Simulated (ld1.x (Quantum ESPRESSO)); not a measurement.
# Pseudopotential generation for Te: PAW, LDA (PW92), part 2 of 2

Task: generate the file, and judge it by its errors in other configurations, its logarithmic derivatives, its ghosts and its cutoff.

ld1.x (Quantum ESPRESSO) 7.5; LDA (PW92), scalar-relativistic. The steps go on from the part before.

## Step 3: Testing the new file in other configurations

Input file Te.test.in:

```
 &input
   title='Te', zed=52., rel=1, dft='PW', iswitch=2,
   config='[Kr] 4d10 4f-2 5s2 5p4'
 /
 &test
   file_pseudo='Te.UPF', nconf=10,
   configts(1)='4s2 4p6 4d10 5s2 5p4',
   configts(2)='4s2 4p6 4d10 5s2 5p3',
   configts(3)='4s2 4p6 4d10 5s2 5p2',
   configts(4)='4s2 4p6 4d10 5s2 5p1',
   configts(5)='4s2 4p6 4d10 5s2 5p0',
   configts(6)='4s2 4p6 4d10 5s1 5p5',
   configts(7)='4s2 4p6 4d10 5s1 5p4',
   configts(8)='4s2 4p5 4d10 5s2 5p4',
   configts(9)='4s2 4p6 4d10 5s2 5p4', lsdts(9)=1,
   configts(10)='4s2 4p6 4d10 5s2 5p3', lsdts(10)=1
 /
```

The run is started by

```
ld1.x < Te.test.in > Te.test.out
```

Te.test.out, the pseudopotential blocks, each with the warnings that came before it:

```text
     ---------------------- Testing the pseudopotential ----------------------

     Te
     scalar relativistic calculation

     atomic number is 52.00   valence charge is 24.00
     dft =SLA  PW   NOGX NOGC   lsd =0 sic =0 latt =0  beta=0.20 tr2=1.0E-14
     mesh =1245 r(mesh) =  99.36066 xmin = -7.00 dx = 0.01250

     n l     nl             e AE (Ry)        e PS (Ry)    De AE-PS (Ry)
     1 0     4S   1( 2.00)      -12.05343      -12.05303       -0.00041
     2 1     4P   1( 6.00)       -8.39332       -8.39294       -0.00037
     3 2     4D   1(10.00)       -3.06494       -3.06465       -0.00029
     2 0     5S   1( 2.00)       -1.12876       -1.12870       -0.00006
     3 1     5P   1( 4.00)       -0.44916       -0.44913       -0.00003

     eps = 6.9E-15  iter =  8

     Etot =  -13577.696645 Ry,   -6788.848323 Ha, -184733.973871 eV
     Etotps =  -824.743659 Ry,    -412.371829 Ha,  -11221.209129 eV

     Ekin =     694.428451 Ry,     347.214226 Ha,    9448.180401 eV
     Encl =   -1620.452156 Ry,    -810.226078 Ha,  -22047.374758 eV
     Ehrt =     440.959595 Ry,     220.479797 Ha,    5999.560924 eV
     Ecxc =    -339.679548 Ry,    -169.839774 Ha,   -4621.575696 eV
     (Ecc =      -1.070715 Ry,      -0.535357 Ha,     -14.567814 eV)

     ---------------------- End of pseudopotential test ----------------------

     ---------------------- Testing the pseudopotential ----------------------

     Te
     scalar relativistic calculation

     atomic number is 52.00   valence charge is 24.00
     dft =SLA  PW   NOGX NOGC   lsd =0 sic =0 latt =0  beta=0.20 tr2=1.0E-14
     mesh =1245 r(mesh) =  99.36066 xmin = -7.00 dx = 0.01250

     n l     nl             e AE (Ry)        e PS (Ry)    De AE-PS (Ry)
     1 0     4S   1( 2.00)      -12.72131      -12.72043       -0.00088
     2 1     4P   1( 6.00)       -9.06076       -9.05992       -0.00085
     3 2     4D   1(10.00)       -3.73006       -3.72936       -0.00069
     2 0     5S   1( 2.00)       -1.74434       -1.74414       -0.00020
     3 1     5P   1( 3.00)       -1.02096       -1.02084       -0.00012

     eps = 5.4E-15  iter = 10

     Etot =  -13576.968285 Ry,   -6788.484143 Ha, -184724.064028 eV
     Etotps =  -824.015193 Ry,    -412.007597 Ha,  -11211.297850 eV
     dEtot_ae =       0.728360 Ry
     dEtot_ps =       0.728466 Ry,   Delta E=      -0.000106 Ry

     Ekin =     693.688621 Ry,     346.844311 Ha,    9438.114504 eV
     Encl =   -1604.155278 Ry,    -802.077639 Ha,  -21825.644440 eV
     Ehrt =     425.587430 Ry,     212.793715 Ha,    5790.411968 eV
     Ecxc =    -339.135966 Ry,    -169.567983 Ha,   -4614.179883 eV
     (Ecc =      -1.070715 Ry,      -0.535357 Ha,     -14.567814 eV)

     ---------------------- End of pseudopotential test ----------------------

     ---------------------- Testing the pseudopotential ----------------------

     Te
     scalar relativistic calculation

     atomic number is 52.00   valence charge is 24.00
     dft =SLA  PW   NOGX NOGC   lsd =0 sic =0 latt =0  beta=0.20 tr2=1.0E-14
     mesh =1245 r(mesh) =  99.36066 xmin = -7.00 dx = 0.01250

     n l     nl             e AE (Ry)        e PS (Ry)    De AE-PS (Ry)
     1 0     4S   1( 2.00)      -13.48657      -13.48528       -0.00129
     2 1     4P   1( 6.00)       -9.82506       -9.82379       -0.00128
     3 2     4D   1(10.00)       -4.48991       -4.48885       -0.00106
     2 0     5S   1( 2.00)       -2.43060       -2.43023       -0.00036
     3 1     5P   1( 2.00)       -1.66013       -1.65993       -0.00020

     eps = 6.1E-15  iter = 12

     Etot =  -13575.632948 Ry,   -6787.816474 Ha, -184705.895845 eV
     Etotps =  -822.679674 Ry,    -411.339837 Ha,  -11193.127187 eV
     dEtot_ae =       2.063697 Ry
     dEtot_ps =       2.063985 Ry,   Delta E=      -0.000288 Ry

     Ekin =     692.280384 Ry,     346.140192 Ha,    9418.954454 eV
     Encl =   -1585.181325 Ry,    -792.590662 Ha,  -21567.490652 eV
     Ehrt =     408.727533 Ry,     204.363766 Ha,    5561.021382 eV
     Ecxc =    -338.506266 Ry,    -169.253133 Ha,   -4605.612370 eV
     (Ecc =      -1.070715 Ry,      -0.535357 Ha,     -14.567814 eV)

     ---------------------- End of pseudopotential test ----------------------

     ---------------------- Testing the pseudopotential ----------------------

     Te
     scalar relativistic calculation

     atomic number is 52.00   valence charge is 24.00
     dft =SLA  PW   NOGX NOGC   lsd =0 sic =0 latt =0  beta=0.20 tr2=1.0E-14
     mesh =1245 r(mesh) =  99.36066 xmin = -7.00 dx = 0.01250

     n l     nl             e AE (Ry)        e PS (Ry)    De AE-PS (Ry)
     1 0     4S   1( 2.00)      -14.33149      -14.33025       -0.00125
     2 1     4P   1( 6.00)      -10.66842      -10.66712       -0.00130
     3 2     4D   1(10.00)       -5.32643       -5.32538       -0.00104
     2 0     5S   1( 2.00)       -3.17060       -3.17019       -0.00040
     3 1     5P   1( 1.00)       -2.35084       -2.35075       -0.00009

     eps = 5.4E-15  iter =  9

     Etot =  -13573.631776 Ry,   -6786.815888 Ha, -184678.668514 eV
     Etotps =  -820.678130 Ry,    -410.339065 Ha,  -11165.894785 eV
     dEtot_ae =       4.064869 Ry
     dEtot_ps =       4.065529 Ry,   Delta E=      -0.000661 Ry

     Ekin =     690.130854 Ry,     345.065427 Ha,    9389.708618 eV
     Encl =   -1563.889575 Ry,    -781.944788 Ha,  -21277.801636 eV
     Ehrt =     390.897193 Ry,     195.448597 Ha,    5318.427257 eV
     Ecxc =    -337.816602 Ry,    -168.908301 Ha,   -4596.229024 eV
     (Ecc =      -1.070715 Ry,      -0.535357 Ha,     -14.567814 eV)

     ---------------------- End of pseudopotential test ----------------------

     ---------------------- Testing the pseudopotential ----------------------

     Te
     scalar relativistic calculation

     atomic number is 52.00   valence charge is 24.00
     dft =SLA  PW   NOGX NOGC   lsd =0 sic =0 latt =0  beta=0.20 tr2=1.0E-14
     mesh =1245 r(mesh) =  99.36066 xmin = -7.00 dx = 0.01250

     n l     nl             e AE (Ry)        e PS (Ry)    De AE-PS (Ry)
     1 0     4S   1( 2.00)      -15.24530      -15.24522       -0.00007
     2 1     4P   1( 6.00)      -11.57994      -11.57969       -0.00025
     3 2     4D   1(10.00)       -6.22852       -6.22847       -0.00005
     2 0     5S   1( 2.00)       -3.95217       -3.95211       -0.00005
     3 1     5P   1( 0.00)       -3.08034       -3.08092        0.00058

     eps = 7.6E-15  iter = 20

     Etot =  -13570.919545 Ry,   -6785.459772 Ha, -184641.766720 eV
     Etotps =  -817.965015 Ry,    -408.982507 Ha,  -11128.980979 eV
     dEtot_ae =       6.777101 Ry
     dEtot_ps =       6.778644 Ry,   Delta E=      -0.001543 Ry

     Ekin =     687.181832 Ry,     343.590916 Ha,    9349.585125 eV
     Encl =   -1540.481957 Ry,    -770.240979 Ha,  -20959.324774 eV
     Ehrt =     372.423422 Ry,     186.211711 Ha,    5067.078786 eV
     Ecxc =    -337.088311 Ry,    -168.544156 Ha,   -4586.320115 eV
     (Ecc =      -1.070715 Ry,      -0.535357 Ha,     -14.567814 eV)

     ---------------------- End of pseudopotential test ----------------------

     ---------------------- Testing the pseudopotential ----------------------

     Te
     scalar relativistic calculation

     atomic number is 52.00   valence charge is 24.00
     dft =SLA  PW   NOGX NOGC   lsd =0 sic =0 latt =0  beta=0.20 tr2=1.0E-14
     mesh =1245 r(mesh) =  99.36066 xmin = -7.00 dx = 0.01250

     n l     nl             e AE (Ry)        e PS (Ry)    De AE-PS (Ry)
     1 0     4S   1( 2.00)      -12.15603      -12.15521       -0.00081
     2 1     4P   1( 6.00)       -8.49511       -8.49436       -0.00075
     3 2     4D   1(10.00)       -3.16286       -3.16221       -0.00065
     2 0     5S   1( 1.00)       -1.18452       -1.18436       -0.00016
     3 1     5P   1( 5.00)       -0.48898       -0.48890       -0.00008

     eps = 9.8E-15  iter =  9

     Etot =  -13577.009015 Ry,   -6788.504507 Ha, -184724.618185 eV
     Etotps =  -824.056050 Ry,    -412.028025 Ha,  -11211.853737 eV
     dEtot_ae =       0.687630 Ry
     dEtot_ps =       0.687609 Ry,   Delta E=       0.000022 Ry

     Ekin =     693.623768 Ry,     346.811884 Ha,    9437.232129 eV
     Encl =   -1616.992718 Ry,    -808.496359 Ha,  -22000.306709 eV
     Ehrt =     438.874588 Ry,     219.437294 Ha,    5971.192964 eV
     Ecxc =    -339.561688 Ry,    -169.780844 Ha,   -4619.972121 eV
     (Ecc =      -1.070715 Ry,      -0.535357 Ha,     -14.567814 eV)

     ---------------------- End of pseudopotential test ----------------------

     ---------------------- Testing the pseudopotential ----------------------

     Te
     scalar relativistic calculation

     atomic number is 52.00   valence charge is 24.00
     dft =SLA  PW   NOGX NOGC   lsd =0 sic =0 latt =0  beta=0.20 tr2=1.0E-14
     mesh =1245 r(mesh) =  99.36066 xmin = -7.00 dx = 0.01250

     n l     nl             e AE (Ry)        e PS (Ry)    De AE-PS (Ry)
     1 0     4S   1( 2.00)      -12.82559      -12.82411       -0.00148
     2 1     4P   1( 6.00)       -9.16419       -9.16279       -0.00140
     3 2     4D   1(10.00)       -3.82948       -3.82826       -0.00122
     2 0     5S   1( 1.00)       -1.80225       -1.80188       -0.00037
     3 1     5P   1( 4.00)       -1.06548       -1.06527       -0.00021

     eps = 6.7E-15  iter = 11

     Etot =  -13576.238194 Ry,   -6788.119097 Ha, -184714.130630 eV
     Etotps =  -823.285181 Ry,    -411.642590 Ha,  -11201.365523 eV
     dEtot_ae =       1.458451 Ry
     dEtot_ps =       1.458478 Ry,   Delta E=      -0.000027 Ry

     Ekin =     692.836833 Ry,     346.418416 Ha,    9426.525332 eV
     Encl =   -1600.606913 Ry,    -800.303456 Ha,  -21777.366467 eV
     Ehrt =     423.495644 Ry,     211.747822 Ha,    5761.951770 eV
     Ecxc =    -339.010745 Ry,    -169.505372 Ha,   -4612.476158 eV
     (Ecc =      -1.070715 Ry,      -0.535357 Ha,     -14.567814 eV)

     ---------------------- End of pseudopotential test ----------------------

     Warning: n=2, l=1 expected 0 nodes, found 1
     ---------------------- Testing the pseudopotential ----------------------

     Te
     scalar relativistic calculation

     atomic number is 52.00   valence charge is 24.00
     dft =SLA  PW   NOGX NOGC   lsd =0 sic =0 latt =0  beta=0.20 tr2=1.0E-14
     mesh =1245 r(mesh) =  99.36066 xmin = -7.00 dx = 0.01250

     n l     nl             e AE (Ry)        e PS (Ry)    De AE-PS (Ry)
     1 0     4S   1( 2.00)      -13.37357      -13.36879       -0.00479
     2 1     4P   1( 5.00)       -9.68175       -9.67647       -0.00529  !
     3 2     4D   1(10.00)       -4.27432       -4.26987       -0.00445
     2 0     5S   1( 2.00)       -1.91078       -1.90896       -0.00182
     3 1     5P   1( 4.00)       -1.12961       -1.12897       -0.00064

     eps = 7.9E-15  iter = 17

     Etot =  -13568.677531 Ry,   -6784.338765 Ha, -184611.262571 eV
     Etotps =  -815.721043 Ry,    -407.860522 Ha,  -11098.450186 eV
     dEtot_ae =       9.019114 Ry
     dEtot_ps =       9.022616 Ry,   Delta E=      -0.003502 Ry

     Ekin =     682.429428 Ry,     341.214714 Ha,    9284.925371 eV
     Encl =   -1574.739013 Ry,    -787.369507 Ha,  -21425.415765 eV
     Ehrt =     414.495818 Ry,     207.247909 Ha,    5639.502905 eV
     Ecxc =    -337.907276 Ry,    -168.953638 Ha,   -4597.462698 eV
     (Ecc =      -1.070715 Ry,      -0.535357 Ha,     -14.567814 eV)

     ---------------------- End of pseudopotential test ----------------------

     ---------------------- Testing the pseudopotential ----------------------

     Te
     scalar relativistic calculation

     atomic number is 52.00   valence charge is 24.00
     dft =SLA  PW   NOGX NOGC   lsd =1 sic =0 latt =0  beta=0.20 tr2=1.0E-14
     mesh =1245 r(mesh) =  99.36066 xmin = -7.00 dx = 0.01250

     n l     nl             e AE (Ry)        e PS (Ry)    De AE-PS (Ry)
     1 0     4S   1( 1.00)      -12.05130      -12.05097       -0.00033
     2 1     4P   1( 3.00)       -8.39174       -8.39147       -0.00026
     3 2     4D   1( 5.00)       -3.06677       -3.06648       -0.00029
     2 0     5S   1( 1.00)       -1.16028       -1.16026       -0.00003
     3 1     5P   1( 3.00)       -0.48059       -0.48060        0.00001
     1 0     4S   2( 1.00)      -12.04316      -12.04279       -0.00036
     2 1     4P   2( 3.00)       -8.38256       -8.38218       -0.00038
     3 2     4D   2( 5.00)       -3.05075       -3.05057       -0.00019
     2 0     5S   2( 1.00)       -1.08291       -1.08282       -0.00009
     3 1     5P   2( 1.00)       -0.40448       -0.40440       -0.00007

     eps = 8.5E-15  iter = 12

     Etot =  -13577.734432 Ry,   -6788.867216 Ha, -184734.487990 eV
     Etotps =  -824.781501 Ry,    -412.390751 Ha,  -11221.723999 eV
     dEtot_ae =      -0.037787 Ry
     dEtot_ps =      -0.037842 Ry,   Delta E=       0.000055 Ry

     Ekin =     694.482944 Ry,     347.241472 Ha,    9448.921819 eV
     Encl =   -1620.628572 Ry,    -810.314286 Ha,  -22049.775016 eV
     Ehrt =     441.090935 Ry,     220.545467 Ha,    6001.347898 eV
     Ecxc =    -339.726808 Ry,    -169.863404 Ha,   -4622.218700 eV
     (Ecc =      -1.070715 Ry,      -0.535357 Ha,     -14.567814 eV)

     ---------------------- End of pseudopotential test ----------------------

     ---------------------- Testing the pseudopotential ----------------------

     Te
     scalar relativistic calculation

     atomic number is 52.00   valence charge is 24.00
     dft =SLA  PW   NOGX NOGC   lsd =1 sic =0 latt =0  beta=0.20 tr2=1.0E-14
     mesh =1245 r(mesh) =  99.36066 xmin = -7.00 dx = 0.01250

     n l     nl             e AE (Ry)        e PS (Ry)    De AE-PS (Ry)
     1 0     4S   1( 1.00)      -12.71521      -12.71462       -0.00059
     2 1     4P   1( 3.00)       -9.05567       -9.05518       -0.00049
     3 2     4D   1( 5.00)       -3.73089       -3.73033       -0.00056
     2 0     5S   1( 1.00)       -1.79460       -1.79448       -0.00012
     3 1     5P   1( 3.00)       -1.07238       -1.07234       -0.00004
     1 0     4S   2( 1.00)      -12.70114      -12.70043       -0.00071
     2 1     4P   2( 3.00)       -9.03975       -9.03899       -0.00075
     3 2     4D   2( 5.00)       -3.70297       -3.70254       -0.00043
     2 0     5S   2( 1.00)       -1.65829       -1.65810       -0.00020
     3 1     5P   2( 0.00)       -0.93335       -0.93321       -0.00014

     eps = 7.0E-15  iter =  9

     Etot =  -13577.070532 Ry,   -6788.535266 Ha, -184725.455170 eV
     Etotps =  -824.117546 Ry,    -412.058773 Ha,  -11212.690424 eV
     dEtot_ae =       0.626113 Ry
     dEtot_ps =       0.626113 Ry,   Delta E=      -0.000000 Ry

     Ekin =     693.837363 Ry,     346.918681 Ha,    9440.138236 eV
     Encl =   -1604.547810 Ry,    -802.273905 Ha,  -21830.985109 eV
     Ehrt =     425.851952 Ry,     212.925976 Ha,    5794.010973 eV
     Ecxc =    -339.259050 Ry,    -169.629525 Ha,   -4615.854523 eV
     (Ecc =      -1.070715 Ry,      -0.535357 Ha,     -14.567814 eV)

     ---------------------- End of pseudopotential test ----------------------
```

Energies count from the reference configuration 4s2 4p6 4d10 5s2 5p4; the error is all-electron less pseudo. Spin-polarised rows fill open shells by Hund's rule and count from the unpolarised reference. A star marks tests that logged a warning.

| valence configuration | charge | ΔE all-electron (eV) | error AE − PS (meV) |
| --- | --- | --- | --- |
| 4s2 4p6 4d10 5s2 5p3 | +1 | 9.910 | -1.4 |
| 4s2 4p6 4d10 5s2 5p2 | +2 | 28.078 | -3.9 |
| 4s2 4p6 4d10 5s2 5p1 | +3 | 55.305 | -9.0 |
| 4s2 4p6 4d10 5s2 5p0 | +4 | 92.207 | -21 |
| 4s2 4p6 4d10 5s1 5p5 | 0 | 9.356 | +0.3 |
| 4s2 4p6 4d10 5s1 5p4 | +1 | 19.843 | -0.4 |
| 4s2 4p5 4d10 5s2 5p4 * | +1 | 122.711 | -48 |
| 4s2 4p6 4d10 5s2 5p4 (spin-polarised) | 0 | -0.514 | +0.7 |
| 4s2 4p6 4d10 5s2 5p3 (spin-polarised) | +1 | 8.519 | 0.0 |

## Step 4: Scattering by logarithmic derivatives

Taken from the files of the generation run. The phase is arctan(r·u′/u) with u = r·R, unwrapped, with energies in Ry. A pole is an energy at which the radial function vanishes at the test radius. The pseudo phase is shifted by a multiple of π to meet the all-electron one at the reference energy. Levels narrower than the energy grid can be missing from the poles. The last column is the largest difference on the grid between −1 and +1 Ry.

| channel | radius (bohr) | reference (Ry) | poles AE | poles PS | window around the reference with phases within 0.05 rad (Ry) | largest difference near zero (rad) |
| --- | --- | --- | --- | --- | --- | --- |
| s | 1.85 | -1.13 | -12.00, 3.95 | -12.00, 3.98 | the whole range | 0.000 |
| p | 1.85 | -0.45 | -8.28 | -8.28 | the whole range | 0.011 |
| d | 1.85 | -3.06 | -2.67 | -2.67 | the whole range | 0.001 |
| f | 1.85 | 0.20 | 3.51 | 3.62 | the whole range | 0.001 |

Phases (rad) along the scan:

```
E (Ry)    p AE    p PS    d AE    d PS
-14.00   1.412   1.412   1.422   1.422
-13.04   1.404   1.404   1.416   1.416
-12.08   1.395   1.394   1.409   1.409
-11.12   1.383   1.382   1.401   1.401
-10.16   1.364   1.363   1.392   1.392
 -9.20   1.317   1.316   1.382   1.381
 -8.24  -1.605  -1.605   1.368   1.368
 -7.28  -1.754  -1.755   1.351   1.351
 -6.32  -1.790  -1.791   1.326   1.326
 -5.36  -1.821  -1.823   1.286   1.286
 -4.40  -1.859  -1.861   1.195   1.195
 -3.44  -1.912  -1.913   0.308   0.308
 -2.48  -1.993  -1.995  -1.631  -1.631
 -1.52  -2.142  -2.143  -1.769  -1.769
 -0.56  -2.479  -2.479  -1.851  -1.851
  0.40  -3.303  -3.308  -1.945  -1.946
  1.36  -4.083  -4.096  -2.099  -2.100
  2.32  -4.395  -4.412  -2.431  -2.436
  3.28  -4.537  -4.557  -3.245  -3.256
  4.24  -4.618  -4.644  -4.043  -4.051
```

## Step 5: Cutoff and ghost test in a Bessel basis

This step uses the generator's waves and projectors in a separate script. Basis: spherical Bessel functions vanishing at 20 bohr, q² up to the cutoff; potential fixed at the reference.

All-electron valence levels (Ry): 4s -12.0534, 5s -1.1288, 4p -8.3933, 5p -0.4492, 4d -3.0649. The lowest levels of each channel (Ry) by cutoff; the last column sums, over occupied levels, occupation times the distance from the level at 400 Ry. A positive value at high cutoff is not a bound level.

```
cutoff (Ry)      s #1     s #2     p #1     p #2     d #1    f #1  Σ f·Δε (mRy)
          8   -9.4704  -0.6522  -2.1379  -0.1393  -0.1260  0.1139       74282.8
         15  -11.1845  -0.9367  -7.7552  -0.4382  -0.6131  0.1139       30515.4
         25  -11.8917  -1.0876  -8.3843  -0.4489  -1.4315  0.1139       16798.1
         40  -12.0457  -1.1246  -8.3925  -0.4491  -2.4049  0.1139        6632.3
         55  -12.0530  -1.1277  -8.3932  -0.4492  -2.8196  0.1139        2459.4
         80  -12.0532  -1.1286  -8.3933  -0.4492  -3.0088  0.1139         564.3
        110  -12.0535  -1.1288  -8.3933  -0.4492  -3.0583  0.1139          68.2
        140  -12.0535  -1.1288  -8.3933  -0.4492  -3.0643  0.1139           8.1
        160  -12.0535  -1.1288  -8.3933  -0.4492  -3.0644  0.1139           7.0
        230  -12.0536  -1.1288  -8.3933  -0.4492  -3.0650  0.1139           1.4
        260  -12.0536  -1.1288  -8.3933  -0.4492  -3.0650  0.1139           0.9
        350  -12.0536  -1.1288  -8.3933  -0.4492  -3.0651  0.1139           0.2
        400  -12.0536  -1.1288  -8.3933  -0.4492  -3.0651  0.1139           0.0
```

The sum stays within 10 mRy from 140 Ry and within 1 mRy from 260 Ry. The sum leaves out empty levels, which can need more. Ghost test: no level below the all-electron spectrum of its channel (s, p, d, f tested).

## Step 6: Results

The summary covers parts 1 to 2.

```
                                                quantity                                                           value
               cutoffs for 10 and 1 mRy, occupied levels                                               140 Ry and 260 Ry
                                            bound ghosts                                                      none found
         largest test error (AE − PS), unpolarised tests  -48 meV, for 4s2 4p5 4d10 5s2 5p4 (this test logged a warning)
largest phase difference near zero energy, channels read                                                       0.011 rad
         lowest eigenvalue of the overlap (Bessel basis)                                                       0.118 (s)
               density cutoff estimated by the generator                                                          706 Ry
```

**Reading.** The worst unpolarised test, 4s2 4p5 4d10 5s2 5p4, is off by 48 meV on 122.7 eV; by total energies transferability rates as fair. That test lies far up in energy; among those under 40 eV, nearer to bonding, the largest error is 3.9 meV. The potential is very hard: the looser tolerance needs 140 Ry. The slowest occupied level is 4d: taken alone it needs 140 Ry to come within 1 mRy, against 60 Ry for 5s. No bound ghost shows below the valence levels. Near zero energy the phases of the channels with partial waves agree within 0.011 rad. All of this concerns the isolated atom, not yet a solid.

Time and hardware: the run behind this took 2.2 s on one thread of Arm Neoverse V2. The machine was shared, so the time is rough.
